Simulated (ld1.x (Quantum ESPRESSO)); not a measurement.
# Pseudopotential generation for Zn: PAW, PBE, part 2 of 2

Aim: build the potential from the settings below, then test how well it stands in for the atom: other configurations, scattering, ghost states and the plane-wave cutoff that it needs.

ld1.x (Quantum ESPRESSO) 7.5; PBE, scalar-relativistic. The steps go on from the part before.

**3. Configuration tests**

File Zn.test.in:

```
 &input
   title='Zn', zed=30., rel=1, dft='PBE', iswitch=2,
   config='[Ar] 3d10 4s2 4p0'
 /
 &test
   file_pseudo='Zn.UPF', nconf=8,
   configts(1)='3d10 4s2 4p0',
   configts(2)='3d10 4s1 4p0',
   configts(3)='3d10 4s0 4p0',
   configts(4)='3d9 4s0 4p0',
   configts(5)='3d8 4s0 4p0',
   configts(6)='3d9 4s2 4p1',
   configts(7)='3d10 4s1.5 4p0',
   configts(8)='3d10 4s1 4p1'
 /
```

On the command line:

```bash
ld1.x < Zn.test.in > Zn.test.out
```

Zn.test.out, the pseudopotential blocks:

```text
     ---------------------- Testing the pseudopotential ----------------------

     Zn
     scalar relativistic calculation

     atomic number is 30.00   valence charge is 12.00
     dft =SLA  PW   PBX  PBC   lsd =0 sic =0 latt =0  beta=0.20 tr2=1.0E-14
     mesh =1201 r(mesh) =  99.36527 xmin = -7.00 dx = 0.01250

     n l     nl             e AE (Ry)        e PS (Ry)    De AE-PS (Ry)
     3 2     3D   1(10.00)       -0.74529       -0.74530        0.00002
     1 0     4S   1( 2.00)       -0.43941       -0.43941        0.00000
     2 1     4P   1( 0.00)       -0.08200       -0.08200        0.00000

     eps = 3.6E-15  iter =  4

     Etot =   -3592.040867 Ry,   -1796.020433 Ha,  -48872.205716 eV
     Etotps =  -243.755215 Ry,    -121.877608 Ha,   -3316.458657 eV

     Ekin =     226.464400 Ry,     113.232200 Ha,    3081.205125 eV
     Encl =    -450.136456 Ry,    -225.068228 Ha,   -6124.418483 eV
     Ehrt =     122.942999 Ry,      61.471499 Ha,    1672.724710 eV
     Ecxc =    -143.026158 Ry,     -71.513079 Ha,   -1945.970009 eV
     (Ecc =     -53.285869 Ry,     -26.642935 Ha,    -724.991183 eV)

     ---------------------- End of pseudopotential test ----------------------

     ---------------------- Testing the pseudopotential ----------------------

     Zn
     scalar relativistic calculation

     atomic number is 30.00   valence charge is 12.00
     dft =SLA  PW   PBX  PBC   lsd =0 sic =0 latt =0  beta=0.20 tr2=1.0E-14
     mesh =1201 r(mesh) =  99.36527 xmin = -7.00 dx = 0.01250

     n l     nl             e AE (Ry)        e PS (Ry)    De AE-PS (Ry)
     3 2     3D   1(10.00)       -1.45234       -1.45162       -0.00072
     1 0     4S   1( 1.00)       -1.02881       -1.02881        0.00000
     2 1     4P   1( 0.00)       -0.57164       -0.57227        0.00063

     eps = 4.1E-15  iter = 10

     Etot =   -3591.314101 Ry,   -1795.657050 Ha,  -48862.317563 eV
     Etotps =  -243.028343 Ry,    -121.514171 Ha,   -3306.569053 eV
     dEtot_ae =       0.726766 Ry
     dEtot_ps =       0.726872 Ry,   Delta E=      -0.000107 Ry

     Ekin =     225.946877 Ry,     112.973439 Ha,    3074.163871 eV
     Encl =    -441.226307 Ry,    -220.613154 Ha,   -6003.189735 eV
     Ehrt =     114.864789 Ry,      57.432394 Ha,    1562.815068 eV
     Ecxc =    -142.613701 Ry,     -71.306851 Ha,   -1940.358257 eV
     (Ecc =     -53.285869 Ry,     -26.642935 Ha,    -724.991183 eV)

     ---------------------- End of pseudopotential test ----------------------

     ---------------------- Testing the pseudopotential ----------------------

     Zn
     scalar relativistic calculation

     atomic number is 30.00   valence charge is 12.00
     dft =SLA  PW   PBX  PBC   lsd =0 sic =0 latt =0  beta=0.20 tr2=1.0E-14
     mesh =1201 r(mesh) =  99.36527 xmin = -7.00 dx = 0.01250

     n l     nl             e AE (Ry)        e PS (Ry)    De AE-PS (Ry)
     3 2     3D   1(10.00)       -2.26787       -2.26703       -0.00084
     1 0     4S   1( 0.00)       -1.69262       -1.69195       -0.00067
     2 1     4P   1( 0.00)       -1.15083       -1.15467        0.00384

     eps = 4.5E-17  iter =  9

     Etot =   -3589.958585 Ry,   -1794.979293 Ha,  -48843.874834 eV
     Etotps =  -241.672898 Ry,    -120.836449 Ha,   -3288.127289 eV
     dEtot_ae =       2.082281 Ry
     dEtot_ps =       2.082317 Ry,   Delta E=      -0.000036 Ry

     Ekin =     224.692369 Ry,     112.346185 Ha,    3057.095426 eV
     Encl =    -430.450407 Ry,    -215.225204 Ha,   -5856.576148 eV
     Ehrt =     106.251258 Ry,      53.125629 Ha,    1445.622014 eV
     Ecxc =    -142.166118 Ry,     -71.083059 Ha,   -1934.268580 eV
     (Ecc =     -53.285869 Ry,     -26.642935 Ha,    -724.991183 eV)

     ---------------------- End of pseudopotential test ----------------------

     ---------------------- Testing the pseudopotential ----------------------

     Zn
     scalar relativistic calculation

     atomic number is 30.00   valence charge is 12.00
     dft =SLA  PW   PBX  PBC   lsd =0 sic =0 latt =0  beta=0.20 tr2=1.0E-14
     mesh =1201 r(mesh) =  99.36527 xmin = -7.00 dx = 0.01250

     n l     nl             e AE (Ry)        e PS (Ry)    De AE-PS (Ry)
     3 2     3D   1( 9.00)       -3.72772       -3.75854        0.03082  !
     1 0     4S   1( 0.00)       -2.61361       -2.61797        0.00436
     2 1     4P   1( 0.00)       -1.95828       -1.96137        0.00310

     eps = 1.5E-15  iter =  7

     Etot =   -3586.979404 Ry,   -1793.489702 Ha,  -48803.341013 eV
     Etotps =  -238.681108 Ry,    -119.340554 Ha,   -3247.421914 eV
     dEtot_ae =       5.061462 Ry
     dEtot_ps =       5.074107 Ry,   Delta E=      -0.012645 Ry

     Ekin =     218.827603 Ry,     109.413801 Ha,    2977.301212 eV
     Encl =    -408.670279 Ry,    -204.335139 Ha,   -5560.242403 eV
     Ehrt =      91.825117 Ry,      45.912559 Ha,    1249.344365 eV
     Ecxc =    -140.663550 Ry,     -70.331775 Ha,   -1913.825089 eV
     (Ecc =     -53.285869 Ry,     -26.642935 Ha,    -724.991183 eV)

     ---------------------- End of pseudopotential test ----------------------

     ---------------------- Testing the pseudopotential ----------------------

     Zn
     scalar relativistic calculation

     atomic number is 30.00   valence charge is 12.00
     dft =SLA  PW   PBX  PBC   lsd =0 sic =0 latt =0  beta=0.20 tr2=1.0E-14
     mesh =1201 r(mesh) =  99.36527 xmin = -7.00 dx = 0.01250

     n l     nl             e AE (Ry)        e PS (Ry)    De AE-PS (Ry)
     3 2     3D   1( 8.00)       -5.39104       -5.48927        0.09823  !
     1 0     4S   1( 0.00)       -3.64200       -3.66194        0.01994  !
     2 1     4P   1( 0.00)       -2.88474       -2.89867        0.01394  !

     eps = 6.9E-15  iter =  9

     Etot =   -3582.436132 Ry,   -1791.218066 Ha,  -48741.526649 eV
     Etotps =  -234.076174 Ry,    -117.038087 Ha,   -3184.768586 eV
     dEtot_ae =       9.604734 Ry
     dEtot_ps =       9.679042 Ry,   Delta E=      -0.074307 Ry

     Ekin =     209.602580 Ry,     104.801290 Ha,    2851.788380 eV
     Encl =    -381.715359 Ry,    -190.857679 Ha,   -5193.502031 eV
     Ehrt =      76.833737 Ry,      38.416869 Ha,    1045.376251 eV
     Ecxc =    -138.797132 Ry,     -69.398566 Ha,   -1888.431186 eV
     (Ecc =     -53.285869 Ry,     -26.642935 Ha,    -724.991183 eV)

     ---------------------- End of pseudopotential test ----------------------

     ---------------------- Testing the pseudopotential ----------------------

     Zn
     scalar relativistic calculation

     atomic number is 30.00   valence charge is 12.00
     dft =SLA  PW   PBX  PBC   lsd =0 sic =0 latt =0  beta=0.20 tr2=1.0E-14
     mesh =1201 r(mesh) =  99.36527 xmin = -7.00 dx = 0.01250

     n l     nl             e AE (Ry)        e PS (Ry)    De AE-PS (Ry)
     3 2     3D   1( 9.00)       -1.33743       -1.35946        0.02203  !
     1 0     4S   1( 2.00)       -0.63629       -0.63707        0.00078
     2 1     4P   1( 1.00)       -0.19071       -0.19101        0.00030

     eps = 3.6E-15  iter = 13

     Etot =   -3591.140966 Ry,   -1795.570483 Ha,  -48859.961944 eV
     Etotps =  -242.846945 Ry,    -121.423473 Ha,   -3304.101016 eV
     dEtot_ae =       0.899901 Ry
     dEtot_ps =       0.908270 Ry,   Delta E=      -0.008369 Ry

     Ekin =     223.311039 Ry,     111.655519 Ha,    3038.301465 eV
     Encl =    -440.546569 Ry,    -220.273285 Ha,   -5993.941429 eV
     Ehrt =     116.534303 Ry,      58.267151 Ha,    1585.529963 eV
     Ecxc =    -142.145718 Ry,     -71.072859 Ha,   -1933.991014 eV
     (Ecc =     -53.285869 Ry,     -26.642935 Ha,    -724.991183 eV)

     ---------------------- End of pseudopotential test ----------------------

     ---------------------- Testing the pseudopotential ----------------------

     Zn
     scalar relativistic calculation

     atomic number is 30.00   valence charge is 12.00
     dft =SLA  PW   PBX  PBC   lsd =0 sic =0 latt =0  beta=0.20 tr2=1.0E-14
     mesh =1201 r(mesh) =  99.36527 xmin = -7.00 dx = 0.01250

     n l     nl             e AE (Ry)        e PS (Ry)    De AE-PS (Ry)
     3 2     3D   1(10.00)       -1.08333       -1.08296       -0.00037
     1 0     4S   1( 1.50)       -0.72323       -0.72326        0.00003
     2 1     4P   1( 0.00)       -0.31180       -0.31189        0.00009

     eps = 2.7E-15  iter = 10

     Etot =   -3591.751244 Ry,   -1795.875622 Ha,  -48868.265197 eV
     Etotps =  -243.465549 Ry,    -121.732774 Ha,   -3312.517541 eV
     dEtot_ae =       0.289623 Ry
     dEtot_ps =       0.289667 Ry,   Delta E=      -0.000044 Ry

     Ekin =     226.282340 Ry,     113.141170 Ha,    3078.728084 eV
     Encl =    -445.924335 Ry,    -222.962167 Ha,   -6067.109655 eV
     Ehrt =     119.002945 Ry,      59.501472 Ha,    1619.117544 eV
     Ecxc =    -142.826499 Ry,     -71.413249 Ha,   -1943.253514 eV
     (Ecc =     -53.285869 Ry,     -26.642935 Ha,    -724.991183 eV)

     ---------------------- End of pseudopotential test ----------------------

     ---------------------- Testing the pseudopotential ----------------------

     Zn
     scalar relativistic calculation

     atomic number is 30.00   valence charge is 12.00
     dft =SLA  PW   PBX  PBC   lsd =0 sic =0 latt =0  beta=0.20 tr2=1.0E-14
     mesh =1201 r(mesh) =  99.36527 xmin = -7.00 dx = 0.01250

     n l     nl             e AE (Ry)        e PS (Ry)    De AE-PS (Ry)
     3 2     3D   1(10.00)       -0.90727       -0.90541       -0.00186
     1 0     4S   1( 1.00)       -0.54398       -0.54384       -0.00014
     2 1     4P   1( 1.00)       -0.15440       -0.15426       -0.00014

     eps = 6.3E-15  iter = 11

     Etot =   -3591.667036 Ry,   -1795.833518 Ha,  -48867.119490 eV
     Etotps =  -243.381308 Ry,    -121.690654 Ha,   -3311.371390 eV
     dEtot_ae =       0.373831 Ry
     dEtot_ps =       0.373907 Ry,   Delta E=      -0.000076 Ry

     Ekin =     226.322264 Ry,     113.161132 Ha,    3079.271274 eV
     Encl =    -447.905483 Ry,    -223.952741 Ha,   -6094.064544 eV
     Ehrt =     121.100435 Ry,      60.550217 Ha,    1647.655353 eV
     Ecxc =    -142.898525 Ry,     -71.449262 Ha,   -1944.233474 eV
     (Ecc =     -53.285869 Ry,     -26.642935 Ha,    -724.991183 eV)

     ---------------------- End of pseudopotential test ----------------------
```

Excitation and ionisation energies from 3d10 4s2 4p0, with the error of the potential. The frozen-core shift comes from a second all-electron run, not shown, with the core orbitals held at their reference shape; it is that run's ΔE less the relaxed one.

```csv
valence configuration,charge,ΔE all-electron (eV),error AE − PS (meV),frozen-core shift (meV)
3d10 4s1 4p0,+1,9.888,-1.5,+2.5
3d10 4s0 4p0,+2,28.331,-0.5,+9.7
3d9 4s0 4p0,+3,68.865,-172,+161
3d8 4s0 4p0,+4,130.679,-1011,+962
3d9 4s2 4p1,0,12.244,-114,+119
3d10 4s1.5 4p0,+0.5,3.941,-0.6,+0.8
3d10 4s1 4p1,0,5.086,-1.0,+1.1
```

**4. Logarithmic derivatives**

Taken from the files of the generation run. The phase is arctan(r·u′/u) with u = r·R, unwrapped, with energies in Ry. A pole is an energy at which the radial function vanishes at the test radius. The pseudo phase is shifted by a multiple of π to meet the all-electron one at the reference energy. Levels narrower than the energy grid can be missing from the poles. The last column is the largest difference on the grid between −1 and +1 Ry.

| channel | radius (bohr) | reference (Ry) | poles AE | poles PS | window around the reference with phases within 0.05 rad (Ry) | largest difference near zero (rad) |
| --- | --- | --- | --- | --- | --- | --- |
| s | 4.03 | -0.44 | -0.25, 2.40 | -0.25, 2.39 | below 4.1 | 0.001 |
| p | 4.03 | -0.08 | 0.37, 3.08 | 0.36, 2.94, 3.13 | below 1.2 | 0.014 |
| d | 4.03 | -0.75 | -0.75, 1.42, 4.38 | -0.75, 1.42, 4.38 | the whole range | 0.000 |

Phases (rad) along the scan:

```tsv
E (Ry)	p AE	p PS	s AE	s PS
-3.00	1.424	1.423	1.419	1.419
-2.52	1.409	1.409	1.403	1.403
-2.04	1.389	1.389	1.381	1.381
-1.56	1.360	1.359	1.344	1.344
-1.08	1.308	1.307	1.263	1.263
-0.60	1.176	1.174	0.595	0.595
-0.12	-0.133	-0.134	-1.670	-1.670
0.36	-1.565	-1.569	-1.915	-1.915
0.84	-1.787	-1.801	-2.817	-2.818
1.32	-2.287	-2.386	-4.359	-4.360
1.80	-4.220	-4.264	-4.602	-4.603
2.28	-4.565	-4.570	-4.696	-4.696
2.76	-4.669	-4.669	-4.759	-4.760
3.24	-4.731	-7.867	-4.827	-4.830
3.72	-4.788	-7.921	-4.950	-4.957
4.20	-4.868	-7.991	-5.513	-5.605
4.68	-5.079	-8.155	-7.415	-7.458
```

**5. Plane-wave convergence, by spherical Bessel functions**

This step uses the generator's waves and projectors in a separate script. Basis: spherical Bessel functions vanishing at 20 bohr, q² up to the cutoff; potential fixed at the reference.

All-electron valence levels (Ry): 4s -0.4394, 4p -0.0820, 3d -0.7453. The lowest levels of each channel (Ry) by cutoff; the last column sums, over occupied levels, occupation times the distance from the level at 400 Ry. A positive value at high cutoff is not a bound level.

```tsv
cutoff (Ry)	s #1	s #2	p #1	d #1	f #1	Σ f·Δε (mRy)
8	-0.4390	0.0048	-0.0820	0.0655	0.1145	8108.9
12	-0.4395	0.0048	-0.0820	0.0653	0.1145	8106.6
21	-9.0968	-0.4394	-0.0820	0.0645	0.1145	8098.6
30	-15.4435	-0.4394	-0.0820	-0.0259	0.1145	7193.9
45	-20.1284	-0.4394	-0.0820	-0.6434	0.1145	1018.7
55	-21.1763	-0.4394	-0.0820	-0.7319	0.1145	134.6
80	-21.7676	-0.4394	-0.0820	-0.7442	0.1145	10.7
90	-21.8339	-0.4394	-0.0820	-0.7445	0.1145	8.0
100	-21.8566	-0.4394	-0.0820	-0.7449	0.1145	4.5
140	-21.8782	-0.4394	-0.0820	-0.7452	0.1145	1.0
180	-21.8794	-0.4394	-0.0820	-0.7453	0.1145	0.2
400	-21.8795	-0.4394	-0.0820	-0.7453	0.1145	0.0
```

The sum stays within 10 mRy from 90 Ry and within 1 mRy from 140 Ry. The sum leaves out empty levels, which can need more. Ghost test: ghost state, bound below the all-electron valence or empty levels of the same l: s at -297.7 eV.

**6. What came out**

The summary covers parts 1 to 2.

```
                                                quantity                       value
               cutoffs for 10 and 1 mRy, occupied levels            90 Ry and 140 Ry
                                            bound ghosts             s at -297.69 eV
                            largest test error (AE − PS)  -1011 meV, for 3d8 4s0 4p0
largest phase difference near zero energy, channels read                   0.014 rad
         lowest eigenvalue of the overlap (Bessel basis)                   0.172 (s)
```

A bound ghost (s) makes it unfit for use: electrons can fall into a state that the atom doesn't have. By total energies transferability is poor: the largest error is 1011 meV on 130.7 eV, for 3d8 4s0 4p0. That test lies far up in energy; among those under 40 eV, nearer to bonding, the largest error is 114 meV. Freezing the core accounts for most of it. It counts as hard, with 90 Ry needed at the looser tolerance. The slowest occupied level is 3d: taken alone it needs 90 Ry to come within 1 mRy, against 18 Ry for 4s. Near zero energy the phases of the channels with partial waves agree within 0.014 rad. All of this concerns the isolated atom, not yet a solid.

Run time: the run behind this took 2.2 s of wall time on one thread of Arm Neoverse V2. The machine was shared, so the time is rough.
